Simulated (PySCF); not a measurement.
# PbS (SMILES [S][Pb]): PBE/def2-TZVPP (core potential)

What is the energy change on altering one bond length of PbS at PBE/def2-TZVPP (core potential)? The job is set up through a Python script.

Program for the calculation: PySCF 2.14.0.

1 further run of the same task is left out (set aside as unsound or not needed). Runs told in other sessions of the task aren't counted.

### 1 The molecule

PbS: 2 atoms, total charge 0, spin state singlet. SMILES: `[S][Pb]`. Geometry: the measured bond length.

Bond lengths: S1–Pb2 2.287 Å.

### 2 The energy at PBE/def2-TZVPP (core potential)

Contents of input.py:

```python
# PbS
from pyscf import gto, dft

mol = gto.M(
    atom=[
    ('S', (0.000000, 0.000000, 0.000000)),
    ('Pb', (0.000000, 0.000000, 2.286863)),
],
    verbose=3,
    ecp={'Pb': 'def2-svp'},
    basis='def2-tzvpp',
    charge=0,
    max_memory=1860,
)

mf = dft.RKS(mol)
mf.xc = 'pbe'
mf.conv_tol = 1e-10
mf.grids.level = 5
mf.kernel()
if not mf.converged:
    mf = mf.newton().run(mf.mo_coeff, mf.mo_occ)

e_final = mf.e_tot
print('E(%s) = %.9f' % ('PBE', e_final))
```

Run with:

```bash
OMP_NUM_THREADS=1 python input.py
```

Log:

```text
converged SCF energy = -590.98751835469
E(PBE) = -590.987518355
```

It took 8.7 s on 1 thread of Arm Neoverse V1, shared host; peak memory 0.43 GiB.

### 3 The distorted shape, same level

Contents of job.py:

```python
from pyscf import gto, dft

mol = gto.M(
    atom='S 0.000000 0.000000 -0.343037; Pb 0.000000 0.000000 2.286863',
    spin=0,
    ecp={'Pb': 'def2-svp'},
    max_memory=1860,
    basis='def2-tzvpp',
    verbose=3,
)

myscf = dft.RKS(mol)
myscf.xc = 'pbe'
myscf.conv_tol = 1e-10
myscf.grids.level = 5
myscf.kernel()
if not myscf.converged:
    myscf = myscf.newton().run(myscf.mo_coeff, myscf.mo_occ)

energy = myscf.e_tot
print('Final energy', energy)
```

Run with:

```bash
OMP_NUM_THREADS=1 python job.py
```

Log:

```text
converged SCF energy = -590.965125169422
Final energy -590.9651251694219
```

Wall time 9 s (1 thread of Arm Neoverse V1, shared host); peak memory 0.43 GiB.

### 4 Results

Level: PBE/def2-TZVPP (core potential).

| quantity | value |
| --- | --- |
| first shape: total energy | -590.98752 Eh |
| first shape: dipole moment | 3.76 D |
| first shape: HOMO energy | -6.02 eV |
| first shape: LUMO energy | -3.06 eV |
| first shape: HOMO–LUMO gap | 2.97 eV |
| distorted shape: total energy | -590.96513 Eh |
| distorted shape: dipole moment | 5.11 D |
| distorted shape: HOMO energy | -5.47 eV |
| distorted shape: LUMO energy | -3.59 eV |
| distorted shape: HOMO–LUMO gap | 1.89 eV |
| energy change with the S1–Pb2 bond stretched from 2.287 to 2.630 Å | 0.609 eV |

**Reading.** With the S1–Pb2 bond stretched from 2.287 to 2.630 Å the energy rises by 0.61 eV (14.1 kcal/mol). The first shape isn't relaxed at this level, so the change isn't measured from a minimum.
